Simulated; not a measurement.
# 128-atom supercell of zincblende SiC, part 2 of 2

PAW. Earlier steps stand in the parts before.

## 4. Single point with r²SCAN

in.yaml

```yaml
crystal:
  lattice:
    - [0.000000, 8.713706, 8.713706]
    - [8.713706, 0.000000, 8.713706]
    - [8.713706, 8.713706, 0.000000]
  atoms:
    - { symbol: Si, position: [0.000000, 0.000000, 0.000000] }
    - { symbol: Si, position: [0.500000, 0.000000, 0.000000] }
    - { symbol: Si, position: [0.000000, 0.500000, 0.000000] }
    - { symbol: Si, position: [0.000000, 0.000000, 0.500000] }
    - { symbol: Si, position: [0.250000, 0.250000, 0.250000] }
    - { symbol: Si, position: [0.500000, 0.500000, 0.000000] }
    - { symbol: Si, position: [0.500000, 0.000000, 0.500000] }
    - { symbol: Si, position: [0.750000, 0.250000, 0.250000] }
    - { symbol: Si, position: [0.000000, 0.500000, 0.500000] }
    - { symbol: Si, position: [0.250000, 0.750000, 0.250000] }
    - { symbol: Si, position: [0.250000, 0.250000, 0.750000] }
    - { symbol: Si, position: [0.500000, 0.500000, 0.500000] }
    - { symbol: Si, position: [0.750000, 0.750000, 0.250000] }
    - { symbol: Si, position: [0.750000, 0.250000, 0.750000] }
    - { symbol: Si, position: [0.250000, 0.750000, 0.750000] }
    - { symbol: Si, position: [0.750000, 0.750000, 0.750000] }
    - { symbol: Si, position: [0.000000, 0.000000, 0.250000] }
    - { symbol: Si, position: [0.250000, 0.250000, 0.000000] }
    - { symbol: Si, position: [0.500000, 0.000000, 0.250000] }
    - { symbol: Si, position: [0.750000, 0.250000, 0.000000] }
    - { symbol: Si, position: [0.000000, 0.500000, 0.250000] }
    - { symbol: Si, position: [0.250000, 0.750000, 0.000000] }
    - { symbol: Si, position: [0.000000, 0.000000, 0.750000] }
    - { symbol: Si, position: [0.250000, 0.250000, 0.500000] }
    - { symbol: Si, position: [0.500000, 0.500000, 0.250000] }
    - { symbol: Si, position: [0.750000, 0.750000, 0.000000] }
    - { symbol: Si, position: [0.500000, 0.000000, 0.750000] }
    - { symbol: Si, position: [0.750000, 0.250000, 0.500000] }
    - { symbol: Si, position: [0.000000, 0.500000, 0.750000] }
    - { symbol: Si, position: [0.250000, 0.750000, 0.500000] }
    - { symbol: Si, position: [0.500000, 0.500000, 0.750000] }
    - { symbol: Si, position: [0.750000, 0.750000, 0.500000] }
    - { symbol: Si, position: [0.000000, 0.250000, 0.000000] }
    - { symbol: Si, position: [0.250000, 0.000000, 0.250000] }
    - { symbol: Si, position: [0.500000, 0.250000, 0.000000] }
    - { symbol: Si, position: [0.750000, 0.000000, 0.250000] }
    - { symbol: Si, position: [0.000000, 0.750000, 0.000000] }
    - { symbol: Si, position: [0.000000, 0.250000, 0.500000] }
    - { symbol: Si, position: [0.250000, 0.500000, 0.250000] }
    - { symbol: Si, position: [0.500000, 0.750000, 0.000000] }
    - { symbol: Si, position: [0.250000, 0.000000, 0.750000] }
    - { symbol: Si, position: [0.500000, 0.250000, 0.500000] }
    - { symbol: Si, position: [0.750000, 0.500000, 0.250000] }
    - { symbol: Si, position: [0.750000, 0.000000, 0.750000] }
    - { symbol: Si, position: [0.000000, 0.750000, 0.500000] }
    - { symbol: Si, position: [0.250000, 0.500000, 0.750000] }
    - { symbol: Si, position: [0.500000, 0.750000, 0.500000] }
    - { symbol: Si, position: [0.750000, 0.500000, 0.750000] }
    - { symbol: Si, position: [0.250000, 0.000000, 0.000000] }
    - { symbol: Si, position: [0.750000, 0.000000, 0.000000] }
    - { symbol: Si, position: [0.000000, 0.250000, 0.250000] }
    - { symbol: Si, position: [0.250000, 0.500000, 0.000000] }
    - { symbol: Si, position: [0.250000, 0.000000, 0.500000] }
    - { symbol: Si, position: [0.500000, 0.250000, 0.250000] }
    - { symbol: Si, position: [0.750000, 0.500000, 0.000000] }
    - { symbol: Si, position: [0.750000, 0.000000, 0.500000] }
    - { symbol: Si, position: [0.000000, 0.750000, 0.250000] }
    - { symbol: Si, position: [0.000000, 0.250000, 0.750000] }
    - { symbol: Si, position: [0.250000, 0.500000, 0.500000] }
    - { symbol: Si, position: [0.500000, 0.750000, 0.250000] }
    - { symbol: Si, position: [0.500000, 0.250000, 0.750000] }
    - { symbol: Si, position: [0.750000, 0.500000, 0.500000] }
    - { symbol: Si, position: [0.000000, 0.750000, 0.750000] }
    - { symbol: Si, position: [0.500000, 0.750000, 0.750000] }
    - { symbol: C, position: [0.062500, 0.062500, 0.062500] }
    - { symbol: C, position: [0.562500, 0.062500, 0.062500] }
    - { symbol: C, position: [0.062500, 0.562500, 0.062500] }
    - { symbol: C, position: [0.062500, 0.062500, 0.562500] }
    - { symbol: C, position: [0.312500, 0.312500, 0.312500] }
    - { symbol: C, position: [0.562500, 0.562500, 0.062500] }
    - { symbol: C, position: [0.562500, 0.062500, 0.562500] }
    - { symbol: C, position: [0.812500, 0.312500, 0.312500] }
    - { symbol: C, position: [0.062500, 0.562500, 0.562500] }
    - { symbol: C, position: [0.312500, 0.812500, 0.312500] }
    - { symbol: C, position: [0.312500, 0.312500, 0.812500] }
    - { symbol: C, position: [0.562500, 0.562500, 0.562500] }
    - { symbol: C, position: [0.812500, 0.812500, 0.312500] }
    - { symbol: C, position: [0.812500, 0.312500, 0.812500] }
    - { symbol: C, position: [0.312500, 0.812500, 0.812500] }
    - { symbol: C, position: [0.812500, 0.812500, 0.812500] }
    - { symbol: C, position: [0.062500, 0.062500, 0.312500] }
    - { symbol: C, position: [0.312500, 0.312500, 0.062500] }
    - { symbol: C, position: [0.562500, 0.062500, 0.312500] }
    - { symbol: C, position: [0.812500, 0.312500, 0.062500] }
    - { symbol: C, position: [0.062500, 0.562500, 0.312500] }
    - { symbol: C, position: [0.312500, 0.812500, 0.062500] }
    - { symbol: C, position: [0.062500, 0.062500, 0.812500] }
    - { symbol: C, position: [0.312500, 0.312500, 0.562500] }
    - { symbol: C, position: [0.562500, 0.562500, 0.312500] }
    - { symbol: C, position: [0.812500, 0.812500, 0.062500] }
    - { symbol: C, position: [0.562500, 0.062500, 0.812500] }
    - { symbol: C, position: [0.812500, 0.312500, 0.562500] }
    - { symbol: C, position: [0.062500, 0.562500, 0.812500] }
    - { symbol: C, position: [0.312500, 0.812500, 0.562500] }
    - { symbol: C, position: [0.562500, 0.562500, 0.812500] }
    - { symbol: C, position: [0.812500, 0.812500, 0.562500] }
    - { symbol: C, position: [0.062500, 0.312500, 0.062500] }
    - { symbol: C, position: [0.312500, 0.062500, 0.312500] }
    - { symbol: C, position: [0.562500, 0.312500, 0.062500] }
    - { symbol: C, position: [0.812500, 0.062500, 0.312500] }
    - { symbol: C, position: [0.062500, 0.812500, 0.062500] }
    - { symbol: C, position: [0.062500, 0.312500, 0.562500] }
    - { symbol: C, position: [0.312500, 0.562500, 0.312500] }
    - { symbol: C, position: [0.562500, 0.812500, 0.062500] }
    - { symbol: C, position: [0.312500, 0.062500, 0.812500] }
    - { symbol: C, position: [0.562500, 0.312500, 0.562500] }
    - { symbol: C, position: [0.812500, 0.562500, 0.312500] }
    - { symbol: C, position: [0.812500, 0.062500, 0.812500] }
    - { symbol: C, position: [0.062500, 0.812500, 0.562500] }
    - { symbol: C, position: [0.312500, 0.562500, 0.812500] }
    - { symbol: C, position: [0.562500, 0.812500, 0.562500] }
    - { symbol: C, position: [0.812500, 0.562500, 0.812500] }
    - { symbol: C, position: [0.312500, 0.062500, 0.062500] }
    - { symbol: C, position: [0.812500, 0.062500, 0.062500] }
    - { symbol: C, position: [0.062500, 0.312500, 0.312500] }
    - { symbol: C, position: [0.312500, 0.562500, 0.062500] }
    - { symbol: C, position: [0.312500, 0.062500, 0.562500] }
    - { symbol: C, position: [0.562500, 0.312500, 0.312500] }
    - { symbol: C, position: [0.812500, 0.562500, 0.062500] }
    - { symbol: C, position: [0.812500, 0.062500, 0.562500] }
    - { symbol: C, position: [0.062500, 0.812500, 0.312500] }
    - { symbol: C, position: [0.062500, 0.312500, 0.812500] }
    - { symbol: C, position: [0.312500, 0.562500, 0.562500] }
    - { symbol: C, position: [0.562500, 0.812500, 0.312500] }
    - { symbol: C, position: [0.562500, 0.312500, 0.812500] }
    - { symbol: C, position: [0.812500, 0.562500, 0.562500] }
    - { symbol: C, position: [0.062500, 0.812500, 0.812500] }
    - { symbol: C, position: [0.562500, 0.812500, 0.812500] }
  symmetry: { detect: false }
kpoints:
  mp_grid: { grid: [1, 1, 1], shift: [0.25, 0.25, 0.25] }
hamiltonian:
  xc: r2scan
scf:
  occupations: { method: fermi_dirac, width: 0.01 }
output:
  forces: true
  eigenvalues: true
  populations: true
  eigenstates: { kpoints: [[0.25, 0.25, 0.25]], e_range: [-6.0, 6.0], localisation: true }
```

The log of the run:

```text
Pseudopotentials: kind: paw
Functional definition: r2SCAN
  parameter k0 = 0.174
  parameter k1 = 0.065
  parameter a1 = 4.9479
  exchange = r2scan_x(k0 = k0, k1 = k1, a1 = a1)
  correlation = r2scan_c
Crystal: 128 atoms, lattice volume = 1323.240 Å³
Basis set: ecut = 500 eV, 33487 PW (Γ), exchange–correlation on 360×360×360 points (64 copies of the dense FFT grid, shifted against one another)
Bands: 384, of which v1, the nominal top of the filled ones, is band 256 counted from 1 (255 counted from 0)
Symmetry: 1 space group operations
k-points: 1
Non-local potential: Si, projectors of the file, l = 0: 2, l = 1: 2, l = 2: 2
Non-local potential: C, projectors of the file, l = 0: 2, l = 1: 2, l = 2: 1
PAW form: soft (Blöchl's): semilocal exchange-correlation on the pseudo side does not see the compensation charge
PAW frozen core: Si, regenerated for the run's functional (the file was generated under x = pbe(κ = 0.804, μ = 0.2195149727645171), c = pbe(β = 0.06672455060314922))
PAW frozen core: C, regenerated for the run's functional (the file was generated under x = pbe(κ = 0.804, μ = 0.2195149727645171), c = pbe(β = 0.06672455060314922))
PAW one-centre angular grid: Si, 302 points (default); XC on 160 Gauss nodes
PAW one-centre angular grid: C, 302 points (default); XC on 239 of its mesh's 2573 points in the sphere
Initial density: superposition of atomic densities (neutral atoms: chi_scale 0, normalization atom), corrected by the library's trained network
Initial wavefunctions: pseudopotential atomic-orbital guess
Functional: x = r2scan, c = r2scan; τ floored in thin density (d = 2e-4 eV/Å³)
SCF iter   1: F=—  HF=-57038.634621 eV  |F-HF|=—  |Δ(HF+E_count)|=         —  Δρ=6.71e-3  dr2=5.18e-1  dr2_τ=1.30e1  ethr=1.77e-3  ⟨swp⟩=6.0  Hψ=1731  notcnv=0  defer=30
preconditioner: auto → Resta (q_TF=auto, 2.329 Å⁻¹)  ε∞=4.3  [insulator: Δε(μ)=2.013 eV  Ē_g=12.770 eV  σ=0.010 eV  W_gap=1.00  n_scr=282 (ndim 8)  ℏωp=23.1 eV  f_vac=0.000  D(μ)=0.00/eV (n_scr^D=0)  ε∞_Penn≈4.3]
SCF iter   2: F=—  HF=-57041.590960 eV  |F-HF|=—  |Δ(HF+E_count)|=    2.96e0  Δρ=4.95e-3  dr2=2.30e-1  dr2_τ=3.67e-3  ethr=1.01e-4  ⟨swp⟩=3.0  Hψ=710  notcnv=0  defer=122
SCF iter   3: F=—  HF=-57041.575664 eV  |F-HF|=—  |Δ(HF+E_count)|=   1.53e-2  Δρ=1.08e-3  dr2=1.35e-2  dr2_τ=8.98e-4  ethr=4.49e-5  ⟨swp⟩=2.0  Hψ=509  notcnv=0  defer=122
SCF iter   4: F=—  HF=-57041.578348 eV  |F-HF|=—  |Δ(HF+E_count)|=   2.68e-3  Δρ=1.64e-4  dr2=2.44e-4  dr2_τ=1.37e-5  ethr=2.64e-6  ⟨swp⟩=2.0  Hψ=524  notcnv=0  defer=122
SCF iter   5: F=—  HF=-57041.578784 eV  |F-HF|=—  |Δ(HF+E_count)|=   4.36e-4  Δρ=4.52e-5  dr2=1.92e-5  dr2_τ=4.70e-7  ethr=4.77e-8  ⟨swp⟩=3.0  Hψ=563  notcnv=0  defer=122
SCF iter   6: F=—  HF=-57041.576878 eV  |F-HF|=—  |Δ(HF+E_count)|=   1.91e-3  Δρ=7.12e-6  dr2=5.51e-7  dr2_τ=2.78e-8  ethr=3.76e-9  ⟨swp⟩=2.0  Hψ=450  notcnv=0  defer=122
SCF iter   7: F=-57041.576878 eV  HF=-57041.576878 eV  |F-HF|=2.43e-8  |Δ(HF+E_count)|=   2.36e-7  Δρ=1.75e-6  dr2=4.52e-8  dr2_τ=6.42e-9  ethr=1.95e-11  ⟨swp⟩=17.0  Hψ=2550  notcnv=0
SCF 1 converged in 7 iterations: F = -57041.576878 eV  dr2 = 4.52e-8
NSCF: frozen V_eff on 1 k-points
SCF converged after 7 iterations
Free energy (F): -57041.576878 eV
Harris-Foulkes:  -57041.576878 eV  (|F-HF|=2.43e-8)
Internal energy: -57041.576878 eV  (E = F + TS)
E sigma→0 (E₀):  -57041.576878 eV
Fermi energy:    10.357948 eV
--- Per-component energies (eV) ---
  E_band       = 1647.312610
  E_kinetic    = 8722.476816
  E_local      = -6645.730532  (includes V_loc(G=0)·N_el)
  E_nonlocal   = 3219.082792
  E_hartree    = 2088.032774
  E_xc         = -6487.315980
  E_vxc        = -7592.899692  (∫ρ·V_xc dr)
  E_paw        = -39700.685837  (= ΣΔE_a)
  E_vpaw       = -587.784201  (= ΣTr[D̂ρ^β])
  E_aug_tail   = 0.000525  (compensation charges beyond the density's cutoff)
  E_vtau       = 356.098393  (kinetic-family band-sum trace: ∫τ·v_τ [+ j·A + Jᵃ·Aᵃ] dr)
  E_ewald      = -18230.960207
  E_core_change = -6.477230  (= ΣΔE_core)
  E_smearing   = -0.000000  (= −TS)
  E_closure    = 0.000000  (closes the sum)
  Σ components = -57041.576878   (vs F -57041.576878, Δ=0.00e0)
--- Forces (eV/Å), atoms counted from 1 ---
  atom   1  Si    -0.01827488    -0.01828313    -0.01825824
  atom   2  Si    -0.01826947    -0.01825606    -0.01826090
  atom   3  Si    -0.01826614    -0.01826737    -0.01827093
  atom   4  Si    -0.01827532    -0.01826546    -0.01825563
  atom   5  Si    -0.01826662    -0.01826532    -0.01825684
  atom   6  Si    -0.01827456    -0.01828341    -0.01826589
  atom   7  Si    -0.01824120    -0.01826767    -0.01826946
  atom   8  Si    -0.01828281    -0.01827868    -0.01826915
  atom   9  Si    -0.01825558    -0.01827052    -0.01826522
  atom  10  Si    -0.01827884    -0.01828178    -0.01826260
  atom  11  Si    -0.01825842    -0.01825871    -0.01826785
  atom  12  Si    -0.01828001    -0.01825913    -0.01827195
  atom  13  Si    -0.01825120    -0.01827296    -0.01826467
  atom  14  Si    -0.01826878    -0.01827448    -0.01826310
  atom  15  Si    -0.01827507    -0.01826202    -0.01828402
  atom  16  Si    -0.01825776    -0.01825262    -0.01827646
  atom  17  Si    -0.01825870    -0.01826074    -0.01827830
  atom  18  Si    -0.01826147    -0.01827537    -0.01825511
  atom  19  Si    -0.01828455    -0.01826999    -0.01827910
  atom  20  Si    -0.01825748    -0.01825574    -0.01825772
  atom  21  Si    -0.01827030    -0.01826445    -0.01826114
  atom  22  Si    -0.01825887    -0.01824351    -0.01826035
  atom  23  Si    -0.01826448    -0.01825746    -0.01825342
  atom  24  Si    -0.01828762    -0.01826636    -0.01827243
  atom  25  Si    -0.01826304    -0.01826216    -0.01827607
  atom  26  Si    -0.01827245    -0.01827076    -0.01826858
  atom  27  Si    -0.01827592    -0.01827455    -0.01826133
  atom  28  Si    -0.01824843    -0.01827391    -0.01827102
  atom  29  Si    -0.01826952    -0.01827573    -0.01826498
  atom  30  Si    -0.01826741    -0.01827262    -0.01826798
  atom  31  Si    -0.01825173    -0.01826610    -0.01826618
  atom  32  Si    -0.01829070    -0.01827054    -0.01826902
  atom  33  Si    -0.01825255    -0.01827817    -0.01827053
  atom  34  Si    -0.01825782    -0.01826693    -0.01827653
  atom  35  Si    -0.01826798    -0.01826956    -0.01827805
  atom  36  Si    -0.01827305    -0.01824683    -0.01826092
  atom  37  Si    -0.01827403    -0.01827058    -0.01827267
  atom  38  Si    -0.01826877    -0.01826888    -0.01827418
  atom  39  Si    -0.01827225    -0.01826193    -0.01826827
  atom  40  Si    -0.01825090    -0.01828119    -0.01827224
  atom  41  Si    -0.01826062    -0.01829036    -0.01826118
  atom  42  Si    -0.01827448    -0.01825249    -0.01826075
  atom  43  Si    -0.01827033    -0.01827876    -0.01826725
  atom  44  Si    -0.01826964    -0.01826260    -0.01827924
  atom  45  Si    -0.01828447    -0.01825992    -0.01826076
  atom  46  Si    -0.01826329    -0.01825436    -0.01826968
  atom  47  Si    -0.01828142    -0.01827813    -0.01826045
  atom  48  Si    -0.01826106    -0.01827858    -0.01826410
  atom  49  Si    -0.01828768    -0.01825834    -0.01828036
  atom  50  Si    -0.01826090    -0.01826871    -0.01827428
  atom  51  Si    -0.01827678    -0.01826258    -0.01826594
  atom  52  Si    -0.01827361    -0.01826767    -0.01826234
  atom  53  Si    -0.01825336    -0.01826472    -0.01825655
  atom  54  Si    -0.01825031    -0.01827575    -0.01826557
  atom  55  Si    -0.01828143    -0.01825493    -0.01826727
  atom  56  Si    -0.01826455    -0.01829354    -0.01826690
  atom  57  Si    -0.01825352    -0.01826469    -0.01827475
  atom  58  Si    -0.01827634    -0.01825595    -0.01827607
  atom  59  Si    -0.01826464    -0.01828220    -0.01827026
  atom  60  Si    -0.01826314    -0.01825980    -0.01825805
  atom  61  Si    -0.01826946    -0.01828004    -0.01826418
  atom  62  Si    -0.01826133    -0.01825321    -0.01826736
  atom  63  Si    -0.01826351    -0.01826896    -0.01827191
  atom  64  Si    -0.01827592    -0.01824903    -0.01827493
  atom  65  C      0.01826901     0.01826905     0.01826116
  atom  66  C      0.01826012     0.01827424     0.01825083
  atom  67  C      0.01826730     0.01826407     0.01826325
  atom  68  C      0.01826525     0.01827089     0.01827966
  atom  69  C      0.01826121     0.01826625     0.01825970
  atom  70  C      0.01826988     0.01826313     0.01827518
  atom  71  C      0.01826469     0.01826687     0.01826701
  atom  72  C      0.01826928     0.01826623     0.01827307
  atom  73  C      0.01827293     0.01825359     0.01826858
  atom  74  C      0.01827582     0.01826873     0.01827839
  atom  75  C      0.01827677     0.01827240     0.01827284
  atom  76  C      0.01826718     0.01827017     0.01828054
  atom  77  C      0.01826919     0.01827160     0.01825685
  atom  78  C      0.01826736     0.01826288     0.01827427
  atom  79  C      0.01826040     0.01827330     0.01826855
  atom  80  C      0.01827115     0.01827334     0.01825768
  atom  81  C      0.01826737     0.01827393     0.01826941
  atom  82  C      0.01826742     0.01826233     0.01826628
  atom  83  C      0.01826452     0.01827873     0.01825446
  atom  84  C      0.01826732     0.01827577     0.01827263
  atom  85  C      0.01827846     0.01825684     0.01826108
  atom  86  C      0.01827006     0.01826850     0.01826879
  atom  87  C      0.01826203     0.01826577     0.01827260
  atom  88  C      0.01826226     0.01827473     0.01826591
  atom  89  C      0.01827432     0.01827786     0.01828146
  atom  90  C      0.01827688     0.01827093     0.01825417
  atom  91  C      0.01826431     0.01827067     0.01826535
  atom  92  C      0.01827608     0.01825823     0.01827368
  atom  93  C      0.01827725     0.01827319     0.01826566
  atom  94  C      0.01825853     0.01826794     0.01827692
  atom  95  C      0.01826638     0.01825418     0.01827463
  atom  96  C      0.01825314     0.01825785     0.01826396
  atom  97  C      0.01827617     0.01826599     0.01827162
  atom  98  C      0.01826431     0.01827306     0.01826514
  atom  99  C      0.01827001     0.01826291     0.01826574
  atom 100  C      0.01826071     0.01827042     0.01825825
  atom 101  C      0.01827423     0.01827001     0.01826073
  atom 102  C      0.01826243     0.01826305     0.01826130
  atom 103  C      0.01827202     0.01825928     0.01826775
  atom 104  C      0.01827673     0.01827398     0.01827552
  atom 105  C      0.01826083     0.01826873     0.01826885
  atom 106  C      0.01826867     0.01827322     0.01827356
  atom 107  C      0.01828193     0.01826476     0.01827398
  atom 108  C      0.01826819     0.01827017     0.01826226
  atom 109  C      0.01826101     0.01826667     0.01827308
  atom 110  C      0.01826808     0.01827158     0.01826663
  atom 111  C      0.01825186     0.01826873     0.01826956
  atom 112  C      0.01826993     0.01826399     0.01827319
  atom 113  C      0.01826873     0.01827908     0.01826818
  atom 114  C      0.01826518     0.01827976     0.01826123
  atom 115  C      0.01826517     0.01826617     0.01826938
  atom 116  C      0.01826414     0.01826075     0.01826955
  atom 117  C      0.01826386     0.01826466     0.01826726
  atom 118  C      0.01826547     0.01827828     0.01826494
  atom 119  C      0.01827051     0.01827301     0.01827503
  atom 120  C      0.01826975     0.01826025     0.01826719
  atom 121  C      0.01827256     0.01826272     0.01826004
  atom 122  C      0.01827415     0.01827020     0.01826577
  atom 123  C      0.01827445     0.01827358     0.01827451
  atom 124  C      0.01826527     0.01827263     0.01827221
  atom 125  C      0.01826973     0.01825572     0.01826901
  atom 126  C      0.01826836     0.01825008     0.01827205
  atom 127  C      0.01826425     0.01827276     0.01826159
  atom 128  C      0.01826582     0.01826782     0.01826892
  max |Σ_I F_I| component: 3.00e-5 eV/Å
--- Band table (eV) ---
  k-point 0: bands = [... 244 lower levels ..., "8.5621", "8.8045", "8.8045", "8.8045", "8.8741", "8.8741", "8.8741", "8.9564", "8.9752", "8.9752", "9.3364", "9.3364", "11.3836", "11.3836", "11.3836", "12.7672", "12.7672", "12.7672", "13.4363", "13.4363", "13.4363", "13.5160", "13.5160", "13.5160", ... 116 higher levels ...]
--- Löwdin populations: 128 sites ---
  site symbol       q [e]
     0     Si      2.8917
     1     Si      2.8917
[... 126 atoms left out ...]
  spilling = 0.010230 (of n_electrons = 512.000000)
```

It took 1.9 min on 7 threads, shared host; peak memory 6.4 GiB.

Spacing of the frontier levels at the single k point (¼, ¼, ¼): 2.05 eV (9.336 to 11.384 eV).

Frontier states and how far they spread:

```csv
level (eV),spin,filling,atoms sharing it,main element,its share,largest atom
-0.38,both,2.00,100.0,C,0.76,–
-0.36,both,2.00,100.5,C,0.76,–
-0.36,both,2.00,100.5,C,0.76,–
0.00,both,2.00,96.7,C,0.78,–
0.00,both,2.00,96.7,C,0.78,–
2.05,both,0.00,120.4,Si,0.63,–
2.05,both,0.00,120.4,Si,0.63,–
2.05,both,0.00,120.4,Si,0.63,–
```

## 5. Results

What follows sums up all 2 parts.

```
 level                     time  top filled to lowest empty (eV)  energy (eV/atom)  pressure (GPa)
PBEsol     57 s (7 CPU threads)                             1.56         -434.3210            0.20
 HSE06   11 min (7 CPU threads)                             2.60         -443.8678               -
r²SCAN  1.9 min (7 CPU threads)                             2.05         -445.6373               -
```

**Reading.** At the same k points, PBEsol gives a spacing 1.04 eV smaller and r²SCAN gives a spacing 0.56 eV smaller than the 2.60 eV of HSE06. The HSE06 single point took about 12 times as long as the PBEsol one on the same kind of device. With one k point the spacing samples only the states that fold onto it, so it can exceed the gap over the zone.
